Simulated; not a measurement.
# VS3: a trial structure relaxed, part 3 of 3

Where does VS3 go from the start given, BiF3 (D0_3) type (Fm-3m, No. 225)?

DFT PBE, scalar-relativistic, plane waves, PAW.

**5. Full relaxation**

input.yaml

```yaml
crystal:
  lattice:
    - [0.0, 3.0610693452, 3.0610693452]
    - [3.0610693452, 0.0, 3.0610693452]
    - [3.0610693452, 3.0610693452, 0.0]
  atoms:
    - { symbol: V, position: [0.0, 0.0, 0.0], spin: 0.95 }
    - { symbol: S, position: [0.5, 0.5, 0.5], spin: -0.17 }
    - { symbol: S, position: [0.25, 0.25, 0.25] }
    - { symbol: S, position: [0.75, 0.75, 0.75] }
basis:
  ecutwfc: 420
kpoints:
  mp_grid: { grid: [14, 14, 14] }
hamiltonian:
  xc: pbe
scf:
  occupations: { method: gaussian, width: 0.1 }
output:
  forces: true
  stress: true
  eigenvalues: true
  populations: true
magnetization:
  spin_polarized: true
relax:
  adjacent_minimum: "off"
  f_tol: 0.01
  max_steps: 80
  cell: { stress_tol: 0.05 }
```

On the command line:

```
> dft run input.yaml --threads 1 --pin off --max-ram 2560MiB --backend cpu --events-out ev --progress --plain --runs-dir out
```

Standard output:

```text
Warning: RAYON_NUM_THREADS=1 ignored (pool sized by the plan → 1); use --threads N
Engine: dft, x86_64-unknown-linux-gnu
Pseudopotentials: kind: paw
Pseudopotential: V, paw, valence charge 13, recommended cutoff 420 eV (normal), V.paw
Pseudopotential: S, paw, valence charge 6, recommended cutoff 420 eV (normal), S.paw
Functional definition: PBE
  parameter kappa = 0.804
  parameter beta = 0.06672455060314922
  exchange = pbe_x(kappa = kappa, mu = beta*pi^2/3)
  correlation = pbe_c(beta = beta)
Crystal: 4 atoms, lattice volume = 57.365 Å³
Basis set: ecut = 420 eV, 1139 PW (Γ), exchange–correlation on 60×60×60 points (8 copies of the dense FFT grid, shifted against one another)
Bands: 21, of which v1, the nominal top of the filled ones, is band 16 counted from 1 (15 counted from 0)
Symmetry: 48 space group operations
Space group: Fm-3m (ITA 225), of the structure as read, at distance tolerance 3.9e-5 Å
Magnetic group: BNS 225.116 (UNI 1618), of the structure as read, at distance tolerance 3.9e-5 Å
k-points: 104 of 2744
Non-local potential: V, projectors of the file, l = 0: 3, l = 1: 2, l = 2: 3, l = 3: 1
Non-local potential: S, projectors of the file, l = 0: 2, l = 1: 2, l = 2: 2
PAW form: soft (Blöchl's): semilocal exchange-correlation on the pseudo side does not see the compensation charge
PAW one-centre angular grid: V, 590 points (default); XC on 64 Gauss nodes
PAW one-centre angular grid: S, 110 points (default); XC on 64 Gauss nodes
Initial density: superposition of atomic densities (chi_scale 0.1, normalization cell, long waves kept (reshape's long-wave potential 0.00 eV rms))
Starting moments: Σ|m| = 1.12 μB on 2 of 4 sites
Initial wavefunctions: pseudopotential atomic-orbital guess
Functional: x = pbe(κ = 0.804, μ = 0.2195149727645171), c = pbe(β = 0.06672455060314922)
iter 1 solved again at ethr=3.04e-3 eV; its pass at ethr=3.10e-3 eV (dr2=9.42e-1 eV) is discarded
SCF iter   1: F=—  HF=-5617.201361 eV  |F-HF|=—  |Δ(HF+E_count)|=         —  Δρ=1.80e-2 (↑1.72e-2 ↓1.80e-2)  dr2=9.39e-1  dr2_m=2.03e-2  M=0.543 μB ∫|m|=1.129 μB  β_m=0.30  ethr=3.04e-3  ⟨swp⟩=1.0  Hψ=25330  notcnv=0
Mixer restart at iter 1: flushing history
preconditioner: auto → Kerker (q_TF=auto, 2.462 Å⁻¹)  [metal: Δε(μ)=0.005 eV  Ē_g=7.468 eV  σ=0.100 eV  W_gap=0.03  n_scr=14 (ndim 8)  ℏωp=23.5 eV  f_vac=0.000  D(μ)=2.36/eV (n_scr^D=14)]
spin=Collinear: Kerker preconditioning applied to the charge; magnetization (m = ρ↑ − ρ↓) channel mixes plain (no charge-response kernel on spin).
SCF iter   2: F=—  HF=-5617.225480 eV  |F-HF|=—  |Δ(HF+E_count)|=   2.41e-2  Δρ=1.45e-2 (↑1.38e-2 ↓1.45e-2)  dr2=7.28e-1  dr2_m=1.20e-2  M=0.545 μB ∫|m|=1.142 μB  β_m=0.54  ethr=3.03e-3  ⟨swp⟩=1.0  Hψ=4368  notcnv=0
SCF iter   3: F=—  HF=-5617.172097 eV  |F-HF|=—  |Δ(HF+E_count)|=   5.34e-2  Δρ=7.74e-3 (↑7.74e-3 ↓5.68e-3)  dr2=6.36e-2  dr2_m=1.34e-3  M=0.537 μB ∫|m|=1.168 μB  β_m=0.54  ethr=2.35e-3  ⟨swp⟩=3.1  Hψ=8081  notcnv=0  defer=5
SCF iter   4: F=—  HF=-5617.137494 eV  |F-HF|=—  |Δ(HF+E_count)|=         —  Δρ=4.30e-3 (↑3.70e-3 ↓4.30e-3)  dr2=2.50e-2  dr2_m=3.82e-4  M=0.536 μB ∫|m|=1.208 μB  β_m=0.54  ethr=2.05e-4  ⟨swp⟩=2.7  Hψ=9945  notcnv=0  defer=150
Mixer restart at iter 4: flushing history
SCF iter   5: F=—  HF=-5617.187954 eV  |F-HF|=—  |Δ(HF+E_count)|=   5.05e-2  Δρ=2.95e-3 (↑1.89e-3 ↓2.95e-3)  dr2=1.65e-2  dr2_m=2.02e-4  M=0.539 μB ∫|m|=1.218 μB  β_m=0.77  ethr=8.06e-5  ⟨swp⟩=2.0  Hψ=8378  notcnv=0  defer=150
SCF iter   6: F=—  HF=-5617.214369 eV  |F-HF|=—  |Δ(HF+E_count)|=   2.64e-2  Δρ=1.39e-3 (↑8.43e-4 ↓1.39e-3)  dr2=6.40e-3  dr2_m=9.39e-5  M=0.542 μB ∫|m|=1.235 μB  β_m=0.88  ethr=5.33e-5  ⟨swp⟩=2.3  Hψ=8233  notcnv=0  defer=151
SCF iter   7: F=—  HF=-5617.212678 eV  |F-HF|=—  |Δ(HF+E_count)|=   1.69e-3  Δρ=2.93e-3 (↑2.93e-3 ↓4.46e-4)  dr2=5.99e-3  dr2_m=1.04e-3  M=0.567 μB ∫|m|=1.285 μB  β_m=0.74  ethr=2.07e-5  ⟨swp⟩=2.1  Hψ=7026  notcnv=0  defer=151
SCF iter   8: F=—  HF=-5617.213270 eV  |F-HF|=—  |Δ(HF+E_count)|=   5.92e-4  Δρ=1.51e-3 (↑1.51e-3 ↓2.12e-4)  dr2=1.35e-3  dr2_m=3.26e-4  M=0.563 μB ∫|m|=1.280 μB  β_m=0.87  ethr=1.93e-5  ⟨swp⟩=1.5  Hψ=4897  notcnv=0  defer=148
SCF iter   9: F=—  HF=-5617.213268 eV  |F-HF|=—  |Δ(HF+E_count)|=   1.64e-6  Δρ=2.41e-4 (↑2.41e-4 ↓5.51e-5)  dr2=4.86e-5  dr2_m=7.57e-6  M=0.561 μB ∫|m|=1.279 μB  β_m=0.94  ethr=4.37e-6  ⟨swp⟩=2.6  Hψ=6833  notcnv=0  defer=147
SCF iter  10: F=—  HF=-5617.213283 eV  |F-HF|=—  |Δ(HF+E_count)|=   1.48e-5  Δρ=1.09e-4 (↑1.09e-4 ↓3.37e-5)  dr2=5.14e-6  dr2_m=2.48e-6  M=0.561 μB ∫|m|=1.279 μB  β_m=0.97  ethr=1.57e-7  ⟨swp⟩=2.4  Hψ=7021  notcnv=0  defer=148
SCF iter  11: F=—  HF=-5617.213283 eV  |F-HF|=—  |Δ(HF+E_count)|=   3.10e-7  Δρ=1.61e-5 (↑1.61e-5 ↓7.73e-6)  dr2=2.28e-7  dr2_m=2.92e-8  M=0.562 μB ∫|m|=1.281 μB  β_m=0.98  ethr=1.66e-8  ⟨swp⟩=2.3  Hψ=6830  notcnv=0  defer=148
SCF iter  12: F=—  HF=-5617.213283 eV  |F-HF|=—  |Δ(HF+E_count)|=   4.47e-7  Δρ=8.16e-6 (↑8.16e-6 ↓3.68e-6)  dr2=2.25e-8  dr2_m=1.75e-8  M=0.562 μB ∫|m|=1.281 μB  β_m=0.99  ethr=7.37e-10  ⟨swp⟩=2.0  Hψ=6853  notcnv=0  defer=148
SCF iter  13: F=—  HF=-5617.213283 eV  |F-HF|=—  |Δ(HF+E_count)|=   5.73e-9  Δρ=4.03e-6 (↑4.03e-6 ↓8.17e-7)  dr2=1.03e-8  dr2_m=2.87e-9  M=0.562 μB ∫|m|=1.281 μB  β_m=1.00  ethr=7.24e-11  ⟨swp⟩=2.0  Hψ=6342  notcnv=0  defer=148
SCF iter  14: F=—  HF=-5617.213283 eV  |F-HF|=—  |Δ(HF+E_count)|=  5.82e-11  Δρ=7.35e-7 (↑7.35e-7 ↓5.44e-7)  dr2=2.88e-11  dr2_m=2.14e-10  M=0.562 μB ∫|m|=1.281 μB  β_m=0.95  ethr=3.34e-11  ⟨swp⟩=2.6  Hψ=6878  notcnv=0  defer=148
SCF iter  15: F=-5617.213283 eV  HF=-5617.213283 eV  |F-HF|=4.55e-12  |Δ(HF+E_count)|=  2.46e-11  Δρ=9.27e-8 (↑9.27e-8 ↓3.46e-8)  dr2=5.39e-12  dr2_m=1.86e-12  M=0.562 μB ∫|m|=1.281 μB  ethr=1.00e-12  ⟨swp⟩=3.3  Hψ=14157  notcnv=0
SCF 1 converged in 15 iterations: F = -5617.213283 eV  dr2 = 5.39e-12
relax step   1: F+E_penalty+E_count = -5617.21328323 eV  Δ(F+E_penalty+E_count) = +0.000e0 eV  max|allowed force component| = 1.214e-17 eV/Å  Δτ_max = 0.0000 Å  P = -0.268 GPa  Ω = 57.365 Å³  (15 SCF iters, dr2 threshold 1.00e-7 eV, accepted)
Crystal: 4 atoms, lattice volume = 57.239 Å³
Initial density: handed on by an earlier stage of this run
Starting moments: Σ|m| = 1.12 μB on 2 of 4 sites; this step starts from the density that it was given
Initial wavefunctions: those handed on with the density
iter 1 solved again at ethr=6.09e-8 eV; its pass at ethr=3.10e-3 eV (dr2=1.89e-5 eV) is discarded
SCF iter   1: F=—  HF=-5617.213444 eV  |F-HF|=—  |Δ(HF+E_count)|=         —  Δρ=4.17e-4 (↑4.17e-4 ↓2.84e-4)  dr2=2.16e-5  dr2_m=6.20e-5  M=0.556 μB ∫|m|=1.269 μB  β_m=0.65  ethr=6.09e-8  ⟨swp⟩=2.3  Hψ=22481  notcnv=0
preconditioner: auto → Kerker (q_TF=auto, 2.227 Å⁻¹)  [metal: Δε(μ)=0.004 eV  Ē_g=7.462 eV  σ=0.100 eV  W_gap=0.02  n_scr=14 (ndim 8)  ℏωp=23.5 eV  f_vac=0.000  D(μ)=2.37/eV (n_scr^D=14)]
spin=Collinear: Kerker preconditioning applied to the charge; magnetization (m = ρ↑ − ρ↓) channel mixes plain (no charge-response kernel on spin).
SCF iter   2: F=—  HF=-5617.213423 eV  |F-HF|=—  |Δ(HF+E_count)|=   2.14e-5  Δρ=1.82e-4 (↑1.42e-4 ↓1.82e-4)  dr2=3.61e-6  dr2_m=1.33e-5  M=0.556 μB ∫|m|=1.267 μB  β_m=0.65  ethr=6.09e-8  ⟨swp⟩=2.0  Hψ=7563  notcnv=0
SCF iter   3: F=—  HF=-5617.213431 eV  |F-HF|=—  |Δ(HF+E_count)|=   8.30e-6  Δρ=8.33e-5 (↑6.02e-5 ↓8.33e-5)  dr2=2.95e-6  dr2_m=2.46e-6  M=0.555 μB ∫|m|=1.265 μB  β_m=0.82  ethr=1.16e-8  ⟨swp⟩=2.0  Hψ=7455  notcnv=0
SCF iter   4: F=—  HF=-5617.213433 eV  |F-HF|=—  |Δ(HF+E_count)|=   1.73e-6  Δρ=1.94e-5 (↑1.15e-5 ↓1.94e-5)  dr2=1.09e-6  dr2_m=1.73e-8  M=0.554 μB ∫|m|=1.263 μB  β_m=0.91  ethr=9.52e-9  ⟨swp⟩=2.1  Hψ=6701  notcnv=0
SCF iter   5: F=—  HF=-5617.213432 eV  |F-HF|=—  |Δ(HF+E_count)|=   6.56e-7  Δρ=1.98e-5 (↑1.98e-5 ↓5.32e-6)  dr2=2.38e-7  dr2_m=4.61e-8  M=0.554 μB ∫|m|=1.262 μB  β_m=0.96  ethr=3.52e-9  ⟨swp⟩=2.0  Hψ=7650  notcnv=0
SCF iter   6: F=—  HF=-5617.213432 eV  |F-HF|=—  |Δ(HF+E_count)|=   3.83e-7  Δρ=1.64e-5 (↑1.64e-5 ↓2.23e-6)  dr2=1.85e-7  dr2_m=3.82e-8  M=0.554 μB ∫|m|=1.262 μB  β_m=0.98  ethr=7.67e-10  ⟨swp⟩=2.9  Hψ=7492  notcnv=0
SCF iter   7: F=—  HF=-5617.213433 eV  |F-HF|=—  |Δ(HF+E_count)|=   1.06e-7  Δρ=9.11e-6 (↑9.11e-6 ↓1.09e-6)  dr2=6.48e-8  dr2_m=1.14e-8  M=0.554 μB ∫|m|=1.262 μB  β_m=0.99  ethr=5.97e-10  ⟨swp⟩=2.7  Hψ=7162  notcnv=0
SCF iter   8: F=-5617.213433 eV  HF=-5617.213433 eV  |F-HF|=6.58e-8  |Δ(HF+E_count)|=   4.30e-8  Δρ=6.01e-6 (↑6.01e-6 ↓2.90e-6)  dr2=7.10e-8  dr2_m=1.47e-9  M=0.554 μB ∫|m|=1.262 μB  ethr=2.09e-10  ⟨swp⟩=1.4  Hψ=12865  notcnv=0
SCF 2 converged in 8 iterations: F = -5617.213433 eV  dr2 = 7.10e-8
relax step   2: F+E_penalty+E_count = -5617.21343254 eV  Δ(F+E_penalty+E_count) = -1.493e-4 eV  max|allowed force component| = 3.296e-17 eV/Å  Δτ_max = 0.0000 Å  P = -0.061 GPa  Ω = 57.239 Å³  energy of the carried Pulay correction = +1.949e-5 eV  (8 SCF iters, dr2 threshold 1.79e-7 eV, accepted)
Crystal: 4 atoms, lattice volume = 57.202 Å³
iter 1 solved again at ethr=5.65e-9 eV; its pass at ethr=3.10e-3 eV (dr2=1.75e-6 eV) is discarded
SCF iter   1: F=—  HF=-5617.213447 eV  |F-HF|=—  |Δ(HF+E_count)|=         —  Δρ=1.26e-4 (↑1.26e-4 ↓8.54e-5)  dr2=2.00e-6  dr2_m=5.63e-6  M=0.552 μB ∫|m|=1.258 μB  β_m=0.65  ethr=5.65e-9  ⟨swp⟩=2.5  Hψ=22591  notcnv=0
preconditioner: auto → Kerker (q_TF=auto, 2.228 Å⁻¹)  [metal: Δε(μ)=0.001 eV  Ē_g=7.463 eV  σ=0.100 eV  W_gap=0.00  n_scr=14 (ndim 8)  ℏωp=23.5 eV  f_vac=0.000  D(μ)=2.36/eV (n_scr^D=14)]
spin=Collinear: Kerker preconditioning applied to the charge; magnetization (m = ρ↑ − ρ↓) channel mixes plain (no charge-response kernel on spin).
SCF iter   2: F=—  HF=-5617.213445 eV  |F-HF|=—  |Δ(HF+E_count)|=   1.94e-6  Δρ=5.53e-5 (↑4.38e-5 ↓5.53e-5)  dr2=3.06e-7  dr2_m=1.24e-6  M=0.552 μB ∫|m|=1.258 μB  β_m=0.65  ethr=5.65e-9  ⟨swp⟩=2.0  Hψ=7533  notcnv=0
SCF iter   3: F=—  HF=-5617.213445 eV  |F-HF|=—  |Δ(HF+E_count)|=   7.17e-7  Δρ=2.54e-5 (↑1.88e-5 ↓2.54e-5)  dr2=2.52e-7  dr2_m=2.35e-7  M=0.552 μB ∫|m|=1.257 μB  β_m=0.82  ethr=9.89e-10  ⟨swp⟩=2.0  Hψ=7455  notcnv=0
SCF iter   4: F=—  HF=-5617.213446 eV  |F-HF|=—  |Δ(HF+E_count)|=   1.51e-7  Δρ=5.88e-6 (↑3.33e-6 ↓5.88e-6)  dr2=9.52e-8  dr2_m=1.81e-9  M=0.552 μB ∫|m|=1.256 μB  β_m=0.91  ethr=8.14e-10  ⟨swp⟩=2.2  Hψ=6734  notcnv=0
SCF iter   5: F=—  HF=-5617.213446 eV  |F-HF|=—  |Δ(HF+E_count)|=   5.62e-8  Δρ=5.90e-6 (↑5.90e-6 ↓1.59e-6)  dr2=2.04e-8  dr2_m=4.19e-9  M=0.552 μB ∫|m|=1.256 μB  β_m=0.96  ethr=3.07e-10  ⟨swp⟩=2.1  Hψ=7665  notcnv=0
SCF iter   6: F=—  HF=-5617.213446 eV  |F-HF|=—  |Δ(HF+E_count)|=   3.30e-8  Δρ=4.85e-6 (↑4.85e-6 ↓6.60e-7)  dr2=1.61e-8  dr2_m=3.34e-9  M=0.552 μB ∫|m|=1.256 μB  β_m=0.98  ethr=6.58e-11  ⟨swp⟩=2.9  Hψ=7565  notcnv=0
SCF iter   7: F=—  HF=-5617.213446 eV  |F-HF|=—  |Δ(HF+E_count)|=   9.28e-9  Δρ=2.71e-6 (↑2.71e-6 ↓3.24e-7)  dr2=5.74e-9  dr2_m=1.01e-9  M=0.552 μB ∫|m|=1.256 μB  β_m=0.99  ethr=5.20e-11  ⟨swp⟩=2.7  Hψ=7073  notcnv=0
SCF iter   8: F=-5617.213446 eV  HF=-5617.213446 eV  |F-HF|=5.28e-9  |Δ(HF+E_count)|=   3.78e-9  Δρ=1.70e-6 (↑1.70e-6 ↓8.21e-7)  dr2=5.70e-9  dr2_m=1.19e-10  M=0.552 μB ∫|m|=1.256 μB  ethr=1.85e-11  ⟨swp⟩=1.8  Hψ=13262  notcnv=0
SCF 3 converged in 8 iterations: F = -5617.213446 eV  dr2 = 5.70e-9
relax step   3: F+E_penalty+E_count = -5617.21344558 eV  Δ(F+E_penalty+E_count) = -1.304e-5 eV  max|allowed force component| = 4.452e-17 eV/Å  Δτ_max = 0.0000 Å  P = -0.000 GPa  Ω = 57.202 Å³  energy of the carried Pulay correction = +2.527e-5 eV  (8 SCF iters, dr2 threshold 9.38e-9 eV, accepted)
Initial wavefunctions: pseudopotential atomic-orbital guess (no wavefunctions were taken with the density)
iter 1 solved again at ethr=5.14e-9 eV; its pass at ethr=3.10e-3 eV (dr2=1.59e-6 eV) is discarded
SCF iter   1: F=—  HF=-5617.213420 eV  |F-HF|=—  |Δ(HF+E_count)|=         —  Δρ=1.57e-6 (↑1.57e-6 ↓1.46e-6)  dr2=1.54e-9  dr2_m=2.54e-10  M=0.552 μB ∫|m|=1.256 μB  β_m=0.65  ethr=5.14e-9  ⟨swp⟩=3.7  Hψ=32918  notcnv=0
preconditioner: auto → Kerker (q_TF=auto, 2.228 Å⁻¹)  [metal: Δε(μ)=0.001 eV  Ē_g=7.463 eV  σ=0.100 eV  W_gap=0.01  n_scr=14 (ndim 8)  ℏωp=23.5 eV  f_vac=0.000  D(μ)=2.36/eV (n_scr^D=14)]
spin=Collinear: Kerker preconditioning applied to the charge; magnetization (m = ρ↑ − ρ↓) channel mixes plain (no charge-response kernel on spin).
SCF iter   2: F=—  HF=-5617.213421 eV  |F-HF|=—  |Δ(HF+E_count)|=   1.14e-8  Δρ=7.47e-7 (↑7.47e-7 ↓5.79e-7)  dr2=3.59e-10  dr2_m=8.01e-11  M=0.552 μB ∫|m|=1.256 μB  β_m=0.65  ethr=4.98e-12  ⟨swp⟩=2.0  Hψ=7577  notcnv=0
SCF iter   3: F=—  HF=-5617.213421 eV  |F-HF|=—  |Δ(HF+E_count)|=  1.64e-11  Δρ=1.46e-7 (↑1.43e-7 ↓1.46e-7)  dr2=3.54e-11  dr2_m=7.80e-13  M=0.552 μB ∫|m|=1.256 μB  β_m=0.71  ethr=1.16e-12  ⟨swp⟩=2.3  Hψ=6496  notcnv=0
SCF iter   4: F=—  HF=-5617.213421 eV  |F-HF|=—  |Δ(HF+E_count)|=  1.03e-10  Δρ=1.17e-7 (↑4.96e-8 ↓1.17e-7)  dr2=1.45e-11  dr2_m=1.80e-12  M=0.552 μB ∫|m|=1.256 μB  β_m=0.86  ethr=1.00e-12  ⟨swp⟩=1.3  Hψ=4467  notcnv=0
SCF iter   5: F=—  HF=-5617.213421 eV  |F-HF|=—  |Δ(HF+E_count)|=  5.82e-11  Δρ=8.02e-8 (↑6.15e-8 ↓8.02e-8)  dr2=2.11e-11  dr2_m=1.04e-13  M=0.552 μB ∫|m|=1.256 μB  β_m=0.93  ethr=1.00e-12  ⟨swp⟩=1.1  Hψ=4391  notcnv=0
SCF iter   6: F=-5617.213421 eV  HF=-5617.213421 eV  |F-HF|=0.00e0  |Δ(HF+E_count)|=  1.91e-11  Δρ=3.28e-8 (↑3.28e-8 ↓1.44e-8)  dr2=7.73e-13  dr2_m=8.83e-14  M=0.552 μB ∫|m|=1.256 μB  ethr=1.00e-12  ⟨swp⟩=2.9  Hψ=13295  notcnv=0
SCF 4 converged in 6 iterations: F = -5617.213421 eV  dr2 = 7.73e-13
relax step   4: F+E_penalty+E_count = -5617.21342050 eV  Δ(F+E_penalty+E_count) = +2.507e-5 eV  max|allowed force component| = 3.180e-17 eV/Å  Δτ_max = 0.0000 Å  P = -0.000 GPa  Ω = 57.202 Å³  stress off target by 4.89e-4 GPa  SCF on the basis re-selected at this cell (its energy is not comparable with the rows above)  (6 SCF iters)
basis re-selected at this cell: Δ(F+E_penalty+E_count) = +2.507e-5 eV, ΔP = -0.000 GPa vs the last step (what re-selecting the basis moved, of the pressure what is left beyond the Pulay correction that the steps carried, after the strain that the cell walked since its last selection, with what the two solves' SCF thresholds leave and, on support functions, any second-order correction that the steps lacked; it is no measure of the basis error at this ecutwfc). This SCF's stress stands 4.89e-4 GPa from its target on what of the cell is left free (relax.cell.stress_tol is 5.00e-2 GPa) and its largest allowed force component is 3.18e-17 eV/Å (relax.f_tol is 1.00e-2 eV/Å): within both
SCF converged after 6 iterations
Magnetization: 0.5516 μB (15.7758 up, 15.2242 down)
Absolute magnetization: 1.2555 μB (∫|ρ↑−ρ↓|, with the PAW one-centre terms)
Spin contamination: 0.1419 ħ² per cell (⟨S²⟩ above its minimum at these occupations)
Per-site moments (μB) at R_I (Å): [(0.8020232265138572, 1.0924816120835807), (-0.17959071012550795, 1.0924816120835807), (-0.06880737019453376, 1.0924816120835807), (-0.06880737019453367, 1.0924816120835807)]
Free energy (F): -5617.213421 eV
Harris-Foulkes:  -5617.213421 eV  (|F-HF|=0.00e0)
Internal energy: -5617.201610 eV  (E = F + TS)
E sigma→0 (E₀):  -5617.207515 eV
Entropy (-TS):   -0.011810 eV (-2.953 meV/atom)
Fermi energy:    12.159759 eV
--- Per-component energies (eV) ---
  E_band       = -119.142857
  E_kinetic    = 653.683178
  E_local      = -1346.255185  (includes V_loc(G=0)·N_el)
  E_nonlocal   = 42.373639
  E_hartree    = 585.152190
  E_xc         = -421.202421
  E_vxc        = -427.257548  (∫ρ·V_xc dr)
  E_paw        = -2913.025355  (= ΣΔE_a)
  E_vpaw       = -211.991633  (= ΣTr[D̂ρ^β])
  E_aug_tail   = 0.000278  (compensation charges beyond the density's cutoff)
  E_ewald      = -2217.927935
  E_smearing   = -0.011810  (= −TS)
  E_closure    = -0.000000  (closes the sum)
  Σ components = -5617.213421   (vs F -5617.213421, Δ=0.00e0)
--- Forces (eV/Å), atoms counted from 1 ---
  atom   1  V     -0.00000000     0.00000000    -0.00000000
  atom   2  S      0.00000000     0.00000000    -0.00000000
  atom   3  S     -0.00000000     0.00000000    -0.00000000
  atom   4  S      0.00000000    -0.00000000     0.00000000
  max |Σ_I F_I| component: 3.24e-17 eV/Å
--- Stress (GPa, compression-positive) ---
       -0.000489      -0.000000      -0.000000
       -0.000000      -0.000489      -0.000000
       -0.000000      -0.000000      -0.000489
  P = ⅓ Tr σ = -0.0005 GPa (-0.005 kbar)
--- Band table (eV; the first three rows and the last of 208) ---
  k-point 0 ↑: bands = ["-52.8965", "-26.7129", "-26.7129", "-26.7129", "-4.6863", "0.9588", "2.3893", "6.7692", "6.7692", "6.7692", "7.8158", "7.8158", "7.8158", "11.0295", "11.0295", "11.8722", "11.8722", "11.8722", "13.9570", "13.9570", "13.9570"]
  k-point 1 ↑: bands = ["-52.8965", "-26.7132", "-26.7129", "-26.7129", "-4.6368", "0.8798", "2.2791", "6.6210", "6.7112", "6.7112", "7.8542", "7.8542", "8.2885", "11.0940", "11.0940", "11.5753", "11.8308", "11.8308", "14.0015", "14.0015", "14.1385"]
  k-point 2 ↑: bands = ["-52.8965", "-26.7141", "-26.7131", "-26.7131", "-4.4895", "0.6479", "1.9849", "6.5665", "6.5665", "6.5846", "7.9506", "7.9506", "9.2303", "10.9875", "11.2339", "11.2339", "11.7595", "11.7595", "14.1238", "14.1238", "14.3975"]
  k-point 103 ↓: bands = ["-52.0536", "-25.8842", "-25.8832", "-25.8814", "-1.8818", "-1.4862", "-1.1985", "4.2819", "6.5427", "7.5621", "8.4701", "10.5272", "11.0581", "11.7981", "11.8940", "12.1630", "12.9935", "13.8064", "14.1735", "14.2399", "14.4900"]
--- Relaxed structure (3 steps of the walk, 3 accepted, 1 SCFs on fresh bases) ---
  F+E_penalty+E_count = -5617.21342050 eV   max|allowed force component| = 3.180e-17 eV/Å   (the final SCF, on the basis selected at the relaxed cell)
  cell:  # Å, volume = 57.2017 Å³
    - [-7.643058049343385e-35, 3.058155407617802, 3.058155407617802]
    - [3.058155407617802, 1.2101508578127028e-34, 3.058155407617802]
    - [3.058155407617802, 3.058155407617802, 1.082766556990313e-34]
  atoms:
    - { symbol: V, position: [1.1100572883476924e-35, -1.1551149642584844e-35, -1.0895765265700596e-35] }
    - { symbol: S, position: [0.5, 0.5, 0.5] }
    - { symbol: S, position: [0.25, 0.25, 0.25] }
    - { symbol: S, position: [0.75, 0.75, 0.75] }
--- Löwdin populations: 4 sites ---
  site symbol       q [e]    m [muB]
     0      V     12.2852     0.9433
     1      S      5.9542    -0.2261
     2      S      6.1690    -0.0850
     3      S      6.1690    -0.0850
  spilling = 0.013633 (of n_electrons = 31.000000)
```

Run time: 36 s. Hardware: 1 thread of Intel Xeon 6975P-C (Granite Rapids), shared host; peak memory 0.56 GiB.

The steps of the relaxation:

```csv
step,energy from step 1 (eV/cell),largest force component (eV/Å),pressure (GPa),volume (Å³)
1,0.0000,0.0000,-0.27,57.37
2,-0.0001,0.0000,-0.06,57.24
3,-0.0002,0.0000,0.00,57.20
4,-0.0001,0.0000,0.00,57.20
```

Step 1 is the start. Step 4 repeats the geometry before it on a plane-wave basis chosen anew for that cell, so its energy need not be comparable with the rows above.

Lengths and angles in the start's conventional setting:

|  | before | after | change |
| --- | --- | --- | --- |
| a (Å) | 6.122 | 6.116 | -0.1 % |
| b (Å) | 6.122 | 6.116 | -0.1 % |
| c (Å) | 6.122 | 6.116 | -0.1 % |
| volume (Å³/atom) | 14.34 | 14.30 | -0.3 % |
| shortest distance (Å) | 2.651 | 2.648 | -0.1 % |
| space group (0.01 Å) | Fm-3m | Fm-3m | same |

Forces and stress were held to the start's 48 operations: a distortion of lower symmetry was not tested.

Per atom:

```
atom  moment in the atom's sphere (μB)  Löwdin electrons
  V1                              0.80             12.29
  S2                             -0.18              5.95
  S3                             -0.07              6.17
  S4                             -0.07              6.17
```

The Löwdin counts miss 0.42 of the 31 electrons, which the atomic orbitals do not span, so they are no charges.

**6. Results**

This closing draws on all 3 parts. Changes of volume or cell count from the first structure of part 1.

Formation energies count from the elements, computed with the same settings in runs not shown here.

```
                          quantity                                                                      value
               cell (conventional)  a = 6.116 Å, b = 6.116 Å, c = 6.116 Å, α = 90.00°, β = 90.00°, γ = 90.00°
                       space group                                                            Fm-3m (No. 225)
                            volume                                                              14.30 Å³/atom
                   gap on the mesh                                                               none (metal)
formation energy from the elements                                                             +0.346 eV/atom
                    largest moment                                                                    0.80 μB
```

**Reading.** The space group stayed Fm-3m, and from the first guess the volume went from 21.72 to 14.30 Å³/atom. The formation energy of +0.35 eV/atom is positive, so the elements lie lower than this structure; another structure of the compound can lie lower.
